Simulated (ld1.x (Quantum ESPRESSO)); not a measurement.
**Pseudopotential generation for Pr: PAW, LDA (PW92)**

Task: generate the file, and judge it by its errors in other configurations, its logarithmic derivatives, its ghosts and its cutoff.

Program: ld1.x (Quantum ESPRESSO) 7.5. Reference atom: LDA (PW92), scalar-relativistic, spherical and spin-unpolarised. All values are calculated.

## Step 1: The design

The settings as typed:

```
element                 : praseodymium (Pr, Z = 59)
type                    : PAW
frozen core             : [Kr] 4d10
valence charge          : 13
reference configuration : 4f2.5 5s2 5p6 5d0.5 6s2 6p0
partial waves           : 5s (bound): rcut 2.10, rcutus 2.85 bohr; 6s (bound): rcut 2.10, rcutus 2.85 bohr; 5p (bound): rcut 2.30, rcutus 2.55 bohr; 6p (bound, empty): rcut 2.30, rcutus 2.55 bohr; 5d (bound): rcut 3.00, rcutus 3.90 bohr; 5d channel at 0.6 Ry: rcut 3.00, rcutus 3.90 bohr; 4f (bound): rcut 1.45, rcutus 1.60 bohr; 4f channel at 2.65 Ry: rcut 1.45, rcutus 1.60 bohr
local potential         : all-electron potential smoothed inside 3.80 bohr (lloc = -2)
core correction         : Bessel-smoothed model core inside 1.55 bohr
augmentation charge     : BESSEL, radius 1.05 bohr
```

An earlier all-electron run gives the scale for the radii.

All-electron outer shells of the reference configuration (LDA (PW92), scalar-relativistic, ld1.x):

```json
{"shell": "4p", "level (eV)": "-217.86", "outermost node (bohr)": "0.32", "outermost maximum (bohr)": "0.60"}
{"shell": "4d", "level (eV)": "-113.38", "outermost node (bohr)": "0.30", "outermost maximum (bohr)": "0.64"}
{"shell": "5s", "level (eV)": "-40.66", "outermost node (bohr)": "0.74", "outermost maximum (bohr)": "1.35"}
{"shell": "5p", "level (eV)": "-22.76", "outermost node (bohr)": "0.79", "outermost maximum (bohr)": "1.53"}
{"shell": "6s", "level (eV)": "-3.78", "outermost node (bohr)": "1.79", "outermost maximum (bohr)": "3.71"}
{"shell": "4f", "level (eV)": "-3.74", "outermost node (bohr)": "–", "outermost maximum (bohr)": "0.69"}
{"shell": "5d", "level (eV)": "-2.63", "outermost node (bohr)": "0.90", "outermost maximum (bohr)": "2.22"}
{"shell": "6p", "level (eV)": "-1.36", "outermost node (bohr)": "2.14", "outermost maximum (bohr)": "4.94"}
```

## Step 2: Generating the potential

Input file Pr.in:

```
 &input
   title='Pr', zed=59., rel=1, dft='PW', iswitch=3,
   config='[Xe] 4f2.5 5d0.5 6s2 6p0',
   nld=4, rlderiv=4.25, eminld=-5.0, emaxld=5.0, deld=0.02
 /
 &inputp
   pseudotype=3, lpaw=.true., tm=.true., lloc=-2, rcloc=3.80,
   nlcc=.true., new_core_ps=.true., rcore=1.55,
   which_augfun='BESSEL', rmatch_augfun=1.05,
   file_pseudopw='Pr.UPF', file_wfcaegen='ae.wfc', file_wfcncgen='nc.wfc', file_beta='beta', file_chi='chi', file_wfcusgen='us.wfc'
 /
8
5S  1  0   2.00   0.00  2.10  2.85  0.0
6S  2  0   2.00   0.00  2.10  2.85  0.0
5P  2  1   6.00   0.00  2.30  2.55  0.0
6P  3  1   0.00   0.00  2.30  2.55  0.0
5D  3  2   0.50   0.00  3.00  3.90  0.0
5D  3  2   0.00   0.60  3.00  3.90  0.0
4F  4  3   2.50   0.00  1.45  1.60  0.0
4F  4  3   0.00   2.65  1.45  1.60  0.0
 &test
   configts(1)='4f2.5 5s2 5p6 5d0.5 6s2 6p0'
 /
```

The run is started by

```sh
$ ld1.x < Pr.in > Pr.out
```

What the program wrote to Pr.out (without the banner and most projector matrices):

```text
     Program LD1 v.7.5
     --------------------------- All-electron run ----------------------------

     Pr
     scalar relativistic calculation

     atomic number is 59.00
     dft =PW   lsd =0 sic =0 latt =0  beta=0.20 tr2=1.0E-14
     Exchange-correlation= PW
                           (   1   4   0   0   0   0   0)
     mesh =1255 r(mesh) =  99.23220 a.u. xmin = -7.00 dx = 0.01250
     1 Ry =  13.60569312 eV, c = 137.03599908

     n l     nl                  e(Ry)          e(Ha)          e(eV)
     1 0     1S 1( 2.00)     -3070.6218     -1535.3109    -41777.9376
     2 0     2S 1( 2.00)      -494.2508      -247.1254     -6724.6252
     2 1     2P 1( 6.00)      -442.4733      -221.2367     -6020.1563
     3 0     3S 1( 2.00)      -106.7947       -53.3974     -1453.0164
     3 1     3P 1( 6.00)       -90.3948       -45.1974     -1229.8844
     4 0     4S 1( 2.00)       -21.3799       -10.6900      -290.8889
     4 1     4P 1( 6.00)       -16.0127        -8.0063      -217.8638
     3 2     3D 1(10.00)       -67.3115       -33.6558      -915.8200
     5 0     5S 1( 2.00)        -2.9886        -1.4943       -40.6620
     5 1     5P 1( 6.00)        -1.6727        -0.8364       -22.7587
     4 2     4D 1(10.00)        -8.3336        -4.1668      -113.3840
     4 3     4F 1( 2.50)        -0.2750        -0.1375        -3.7411
     5 2     5D 1( 0.50)        -0.1931        -0.0965        -2.6267
     6 0     6S 1( 2.00)        -0.2776        -0.1388        -3.7773
     6 1     6P 1( 0.00)        -0.0996        -0.0498        -1.3550

     final scf error:  3.7E-15 reached in  30 iterations

     Etot =  -18461.201691 Ry,   -9230.600846 Ha, -251177.444891 eV

     Ekin =   19603.524847 Ry,    9801.762424 Ha,  266719.543198 eV
     Encl =  -44791.504971 Ry,  -22395.752486 Ha, -609419.471158 eV
     Eh   =    7144.477485 Ry,    3572.238742 Ha,   97205.568180 eV
     Exc  =    -417.699051 Ry,    -208.849526 Ha,   -5683.085111 eV

     normalization and overlap integrals

     s(1S/1S) =  1.000000  <r> =   0.0241  <r2> =    0.0008  r(max) =   0.0153
     s(2S/2S) =  1.000000  <r> =   0.1031  <r2> =    0.0126  r(max) =   0.0872
     s(2P/2P) =  1.000000  <r> =   0.0906  <r2> =    0.0100  r(max) =   0.0705
     s(3S/3S) =  1.000000  <r> =   0.2727  <r2> =    0.0850  r(max) =   0.2491
     s(3P/3P) =  1.000000  <r> =   0.2707  <r2> =    0.0849  r(max) =   0.2429
     s(4S/4S) =  1.000000  <r> =   0.6223  <r2> =    0.4371  r(max) =   0.5755
     s(4P/4P) =  1.000000  <r> =   0.6591  <r2> =    0.4941  r(max) =   0.6050
     s(3D/3D) =  1.000000  <r> =   0.2476  <r2> =    0.0723  r(max) =   0.2014
     s(5S/5S) =  1.000000  <r> =   1.4931  <r2> =    2.5082  r(max) =   1.3464
     s(5P/5P) =  1.000000  <r> =   1.7454  <r2> =    3.4624  r(max) =   1.5257
     s(4D/4D) =  1.000000  <r> =   0.7258  <r2> =    0.6114  r(max) =   0.6360
     s(4F/4F) =  1.000000  <r> =   1.1091  <r2> =    1.6888  r(max) =   0.6855
     s(5D/5D) =  1.000000  <r> =   3.0861  <r2> =   11.6373  r(max) =   2.2199
     s(6S/6S) =  1.000000  <r> =   4.3324  <r2> =   21.2776  r(max) =   3.7060
     s(6P/6P) =  1.000000  <r> =   5.9192  <r2> =   40.0945  r(max) =   4.9405

     ------------------------ End of All-electron run ------------------------

     --------------------- Generating PAW atomic setup --------------------

      Generating local potential from pseudized AE potential:
      Matching radius rcloc =   3.8000
      Enforcing V''(0)=0 (lloc=-2)

      Local pseudo, rcloc= 3.848 Estimated cut-off energy=     2.14 Ry

      Computing core charge for nlcc:

       r > 1.56 : true rho core
      Core charge pseudized with two Bessel functions
      Integrated core pseudo-charge :   5.25
      Wfc-us  5S rcutus= 2.850  Estimated cut-off energy=     7.10 Ry
      Wfc-us  6S rcutus= 2.850  Estimated cut-off energy=    14.49 Ry
      Wfc-us  5P rcutus= 2.579  Estimated cut-off energy=    12.70 Ry
      Wfc-us  6P rcutus= 2.579  Estimated cut-off energy=    22.98 Ry
      Wfc-us  5D rcutus= 3.945  Estimated cut-off energy=     7.48 Ry
      Wfc-us  5D rcutus= 3.945  Estimated cut-off energy=    13.84 Ry
      Wfc-us  4F rcutus= 1.604  Estimated cut-off energy=    61.56 Ry
      Wfc-us  4F rcutus= 1.604  Estimated cut-off energy=    53.00 Ry

     Required augmentation: BESSEL   radius:    1.050000
     Suggested rho cutoff for augmentation: 137.13 Ry

     Estimated PAW energy = -494.379856 Ryd

     The PAW screened D coefficients
    -2.74539    -0.53340     0.00000     0.00000     0.00000     0.00000
     0.00000     0.00000
    -0.53340    -0.85706     0.00000     0.00000     0.00000     0.00000
     0.00000     0.00000
     0.00000     0.00000    -2.39439    -0.63097     0.00000     0.00000
     0.00000     0.00000
     0.00000     0.00000    -0.63097    -0.32888     0.00000     0.00000
     0.00000     0.00000
     0.00000     0.00000     0.00000     0.00000    -0.37870    -0.40358
     0.00000     0.00000
     0.00000     0.00000     0.00000     0.00000    -0.40358    -1.53722
     0.00000     0.00000
     0.00000     0.00000     0.00000     0.00000     0.00000     0.00000
    -4.27338     0.43848
     0.00000     0.00000     0.00000     0.00000     0.00000     0.00000
     0.43848    -0.36360

     The PAW descreened D coefficients (US)
    -2.22323    -1.47109     0.00000     0.00000     0.00000     0.00000
     0.00000     0.00000
    -1.47109    -1.74509     0.00000     0.00000     0.00000     0.00000
     0.00000     0.00000
     0.00000     0.00000    -2.18752    -0.87600     0.00000     0.00000
     0.00000     0.00000
     0.00000     0.00000    -0.87600    -0.49059     0.00000     0.00000
     0.00000     0.00000
     0.00000     0.00000     0.00000     0.00000     1.02497    -1.13323
     0.00000     0.00000
     0.00000     0.00000     0.00000     0.00000    -1.13323    -4.19718
     0.00000     0.00000
     0.00000     0.00000     0.00000     0.00000     0.00000     0.00000
    -2.63845     1.46917
     0.00000     0.00000     0.00000     0.00000     0.00000     0.00000
     1.46917     0.28540

     ------------------- End of pseudopotential generation -------------------

     [... the all-electron block is printed once more ...]


     Computing logarithmic derivative in   4.22590
     Computing logarithmic derivative in   4.22590
     Computing the partial wave expansion
     R is outside the sphere for l=    0 j= 0.00
     R is outside the sphere for l=    0 j= 0.00
     R is outside the sphere for l=    1 j= 0.00
     R is outside the sphere for l=    1 j= 0.00
     R is outside the sphere for l=    2 j= 0.00
     R is outside the sphere for l=    2 j= 0.00
     R is outside the sphere for l=    3 j= 0.00
     R is outside the sphere for l=    3 j= 0.00

     ---------------------- Testing the pseudopotential ----------------------

     Pr
     scalar relativistic calculation

     atomic number is 59.00   valence charge is 13.00
     dft = SLA  PW   NOGX NOGC   lsd =0 sic =0 latt =0  beta=0.20 tr2=1.0E-14
     mesh =1255 r(mesh) =  99.23220 xmin = -7.00 dx = 0.01250

     n l     nl             e AE (Ry)        e PS (Ry)    De AE-PS (Ry)
     4 3     4F   1( 2.50)       -0.27497       -0.27488       -0.00009
     1 0     5S   1( 2.00)       -2.98860       -2.98855       -0.00006
     2 1     5P   1( 6.00)       -1.67273       -1.67269       -0.00004
     3 2     5D   1( 0.50)       -0.19306       -0.19302       -0.00004
     2 0     6S   1( 2.00)       -0.27762       -0.27763        0.00000
     3 1     6P   1( 0.00)       -0.09959       -0.09959       -0.00000

     eps = 4.1E-15  iter = 11

     Etot =  -18461.201691 Ry,   -9230.600846 Ha, -251177.444891 eV
     Etotps =  -494.379858 Ry,    -247.189929 Ha,   -6726.380633 eV

     Ekin =     179.879674 Ry,      89.939837 Ha,    2447.387649 eV
     Encl =    -337.273460 Ry,    -168.636730 Ha,   -4588.839192 eV
     Ehrt =      80.713109 Ry,      40.356555 Ha,    1098.157795 eV
     Ecxc =    -417.699182 Ry,    -208.849591 Ha,   -5683.086884 eV
     (Ecc =      -7.463356 Ry,      -3.731678 Ha,    -101.544135 eV)

     ---------------------- End of pseudopotential test ----------------------
```

Run time: 2.1 s. Hardware: 1 thread of Neoverse-V1, shared host. (Generation and the later configuration tests together.)

All-electron and pseudo partial waves u(r) = r·R(r), from the program's wave files:

| r (bohr) | 6p AE | 6p PS | 4f AE | 4f PS |
| --- | --- | --- | --- | --- |
| 0.195 | -0.0768 | -0.0243 | 0.2370 | 0.0035 |
| 0.390 | 0.0719 | -0.0897 | 0.7123 | 0.0483 |
| 0.585 | 0.1012 | -0.1762 | 0.9306 | 0.1875 |
| 0.780 | -0.0046 | -0.2581 | 0.9380 | 0.4058 |
| 0.975 | -0.1152 | -0.3125 | 0.8563 | 0.6039 |
| 1.170 | -0.1797 | -0.3261 | 0.7494 | 0.6836 |
| 1.365 | -0.1946 | -0.2979 | 0.6436 | 0.6394 |
| 1.560 | -0.1718 | -0.2374 | 0.5480 | 0.5480 |
| 1.755 | -0.1249 | -0.1596 | 0.4652 | 0.4652 |
| 1.950 | -0.0648 | -0.0785 | 0.3949 | 0.3949 |
| 2.145 | 0.0006 | -0.0026 | 0.3357 | 0.3357 |
| 2.340 | 0.0661 | 0.0660 | 0.2862 | 0.2862 |
| 2.535 | 0.1286 | 0.1286 | 0.2447 | 0.2447 |
| 2.730 | 0.1862 | 0.1862 | 0.2100 | 0.2100 |
| 2.925 | 0.2381 | 0.2381 | 0.1809 | 0.1809 |
| 3.120 | 0.2839 | 0.2839 | 0.1564 | 0.1564 |
| 3.315 | 0.3235 | 0.3235 | 0.1357 | 0.1357 |
| 3.510 | 0.3573 | 0.3573 | 0.1181 | 0.1181 |
| 3.705 | 0.3854 | 0.3854 | 0.1031 | 0.1031 |
| 3.900 | 0.4083 | 0.4083 | 0.0903 | 0.0903 |
| 4.095 | 0.4263 | 0.4263 | 0.0792 | 0.0792 |
| 4.290 | 0.4399 | 0.4399 | 0.0697 | 0.0697 |
| 4.485 | 0.4494 | 0.4494 | 0.0614 | 0.0614 |
| 4.680 | 0.4553 | 0.4553 | 0.0541 | 0.0541 |
| 4.875 | 0.4580 | 0.4580 | 0.0478 | 0.0478 |
| 5.070 | 0.4578 | 0.4578 | 0.0423 | 0.0423 |

## Step 3: Transferability test

Input file Pr.test.in:

```
 &input
   title='Pr', zed=59., rel=1, dft='PW', iswitch=2,
   config='[Xe] 4f2.5 5d0.5 6s2 6p0'
 /
 &test
   file_pseudo='Pr.UPF', nconf=10,
   configts(1)='4f2.5 5s2 5p6 5d0.5 6s2 6p0',
   configts(2)='4f3 5s2 5p6 5d0 6s2 6p0',
   configts(3)='4f3 5s2 5p6 5d0 6s1 6p0',
   configts(4)='4f3 5s2 5p6 5d0 6s0 6p0',
   configts(5)='4f3 5s2 5p6 5d1 6s0 6p0',
   configts(6)='4f1 5s2 5p6 5d0 6s0 6p0',
   configts(7)='4f4 5s2 5p6 5d0 6s0 6p0',
   configts(8)='4f3 5s2 5p6 5d1 6s1 6p0',
   configts(9)='4f2.5 5s2 5p6 5d0.5 6s2 6p0', lsdts(9)=1,
   configts(10)='4f3 5s2 5p6 5d0 6s2 6p0', lsdts(10)=1
 /
```

The run is started by

```sh
$ ld1.x < Pr.test.in > Pr.test.out
```

Pr.test.out, the pseudopotential blocks:

```text
     ---------------------- Testing the pseudopotential ----------------------

     Pr
     scalar relativistic calculation

     atomic number is 59.00   valence charge is 13.00
     dft =SLA  PW   NOGX NOGC   lsd =0 sic =0 latt =0  beta=0.20 tr2=1.0E-14
     mesh =1255 r(mesh) =  99.23220 xmin = -7.00 dx = 0.01250

     n l     nl             e AE (Ry)        e PS (Ry)    De AE-PS (Ry)
     4 3     4F   1( 2.50)       -0.27497       -0.27488       -0.00009
     1 0     5S   1( 2.00)       -2.98860       -2.98855       -0.00006
     2 1     5P   1( 6.00)       -1.67273       -1.67269       -0.00004
     3 2     5D   1( 0.50)       -0.19306       -0.19302       -0.00004
     2 0     6S   1( 2.00)       -0.27762       -0.27763        0.00000
     3 1     6P   1( 0.00)       -0.09959       -0.09959       -0.00000

     eps = 4.2E-15  iter = 11

     Etot =  -18461.201691 Ry,   -9230.600846 Ha, -251177.444891 eV
     Etotps =  -494.379858 Ry,    -247.189929 Ha,   -6726.380633 eV

     Ekin =     179.879674 Ry,      89.939837 Ha,    2447.387648 eV
     Encl =    -337.273460 Ry,    -168.636730 Ha,   -4588.839192 eV
     Ehrt =      80.713109 Ry,      40.356555 Ha,    1098.157795 eV
     Ecxc =    -417.699182 Ry,    -208.849591 Ha,   -5683.086883 eV
     (Ecc =      -7.463356 Ry,      -3.731678 Ha,    -101.544135 eV)

     ---------------------- End of pseudopotential test ----------------------
```

9 tests gave no usable energy difference (4f3 5s2 5p6 5d0 6s2 6p0; 4f3 5s2 5p6 5d0 6s1 6p0; 4f3 5s2 5p6 5d0 6s0 6p0; 4f3 5s2 5p6 5d1 6s0 6p0; others); the test run stopped with "negative rho".

## Step 4: Does it scatter like the atom?

Taken from the files of the generation run. The phase is arctan(r·u′/u) with u = r·R, unwrapped, with energies in Ry. A pole is an energy at which the radial function vanishes at the test radius. The pseudo phase is shifted by a multiple of π to meet the all-electron one at the reference energy. Levels narrower than the energy grid can be missing from the poles. The last column is the largest difference on the grid between −1 and +1 Ry.

```tsv
channel	radius (bohr)	reference (Ry)	poles AE	poles PS	window around the reference with phases within 0.05 rad (Ry)	largest difference near zero (rad)
s	4.23	-0.28	-2.99, 0.46, 3.95	-2.99, 0.47, 3.92	below 1.8	0.002
p	4.23	-0.10	-1.66, 1.12, 4.80	-1.66, 1.13	below 2.3	0.002
d	4.23	-0.19	0.01, 2.39	0.01, 2.36	below 4.0	0.006
f	4.23	-0.27	-0.26, 1.61, 4.36	-0.26, 1.65, 4.57	below 0.4	0.193
```

Phases (rad) along the scan:

| E (Ry) | f AE | f PS | p AE | p PS |
| --- | --- | --- | --- | --- |
| -5.00 | 1.468 | 1.468 | 1.461 | 1.461 |
| -4.48 | 1.462 | 1.462 | 1.454 | 1.454 |
| -3.96 | 1.456 | 1.456 | 1.446 | 1.446 |
| -3.44 | 1.448 | 1.448 | 1.435 | 1.435 |
| -2.92 | 1.439 | 1.439 | 1.422 | 1.422 |
| -2.40 | 1.426 | 1.427 | 1.402 | 1.402 |
| -1.88 | 1.410 | 1.410 | 1.358 | 1.358 |
| -1.36 | 1.387 | 1.387 | -1.780 | -1.780 |
| -0.84 | 1.349 | 1.350 | -1.869 | -1.869 |
| -0.32 | 1.192 | 1.196 | -2.129 | -2.129 |
| 0.20 | -2.017 | -2.003 | -3.959 | -3.958 |
| 0.72 | -3.396 | -3.203 | -4.597 | -4.595 |
| 1.24 | -4.563 | -4.537 | -4.738 | -4.735 |
| 1.76 | -4.755 | -4.746 | -4.839 | -4.832 |
| 2.28 | -4.928 | -4.924 | -5.026 | -4.990 |
| 2.80 | -6.168 | -6.158 | -6.515 | -5.951 |
| 3.32 | -7.640 | -7.625 | -7.610 | -7.531 |
| 3.84 | -7.787 | -7.773 | -7.756 | -7.725 |
| 4.36 | -7.854 | -7.835 | -7.818 | -7.797 |
| 4.88 | -7.910 | -7.879 | -7.860 | -7.839 |

## Step 5: Plane-wave convergence, by spherical Bessel functions

A separate test, outside the generator: the pseudo-atom's Hamiltonian at the reference potential is diagonalised in spherical Bessel functions j_l(qr) that vanish at 20 bohr, with q² up to the cutoff.

All-electron valence levels (Ry): 5s -2.9886, 6s -0.2776, 5p -1.6727, 6p -0.0996, 5d -0.1931, 4f -0.2750. The lowest levels of each channel (Ry) by cutoff; the last column sums, over occupied levels, occupation times the distance from the level at 400 Ry. A positive value at high cutoff is not a bound level.

| cutoff (Ry) | s #1 | s #2 | p #1 | p #2 | d #1 | f #1 | Σ f·Δε (mRy) |
| --- | --- | --- | --- | --- | --- | --- | --- |
| 8 | -2.9882 | -0.2619 | -1.6570 | -0.0838 | -0.1930 | 0.0922 | 1044.5 |
| 15 | -2.9886 | -0.2775 | -1.6724 | -0.0982 | -0.1931 | 0.0921 | 920.4 |
| 30 | -2.9886 | -0.2777 | -1.6727 | -0.0996 | -0.1931 | -0.0444 | 576.8 |
| 45 | -2.9886 | -0.2777 | -1.6727 | -0.0996 | -0.1931 | -0.2674 | 18.9 |
| 50 | -2.9886 | -0.2777 | -1.6727 | -0.0996 | -0.1931 | -0.2726 | 6.1 |
| 70 | -2.9886 | -0.2777 | -1.6727 | -0.0996 | -0.1931 | -0.2742 | 2.0 |
| 80 | -2.9886 | -0.2777 | -1.6727 | -0.0996 | -0.1931 | -0.2747 | 0.6 |
| 100 | -2.9886 | -0.2777 | -1.6727 | -0.0996 | -0.1931 | -0.2749 | 0.3 |
| 400 | -2.9886 | -0.2777 | -1.6727 | -0.0996 | -0.1931 | -0.2750 | 0.0 |

The sum stays within 10 mRy from 50 Ry and within 1 mRy from 80 Ry. The sum leaves out empty levels, which can need more. Ghost test: no level below the all-electron spectrum of its channel (s, p, d, f tested).

## Step 6: Outcome

```
                                                quantity                        value
               cutoffs for 10 and 1 mRy, occupied levels              50 Ry and 80 Ry
                                            bound ghosts                   none found
                                     configuration tests  no usable energy difference
largest phase difference near zero energy, channels read                    0.193 rad
         lowest eigenvalue of the overlap (Bessel basis)                    0.120 (s)
```

**Reading.** The test run broke off, so later configurations gave nothing; no test gave an energy difference. By its cutoff, 50 Ry for the looser tolerance, it is of middling hardness. The slowest occupied level is 4f: taken alone it needs 70 Ry to come within 1 mRy, against 12 Ry for 6s. The Bessel-basis test finds no level below the valence levels. Of the channels read, f scatters worst near zero energy, by up to 0.19 rad. All of this concerns the isolated atom, not yet a solid.
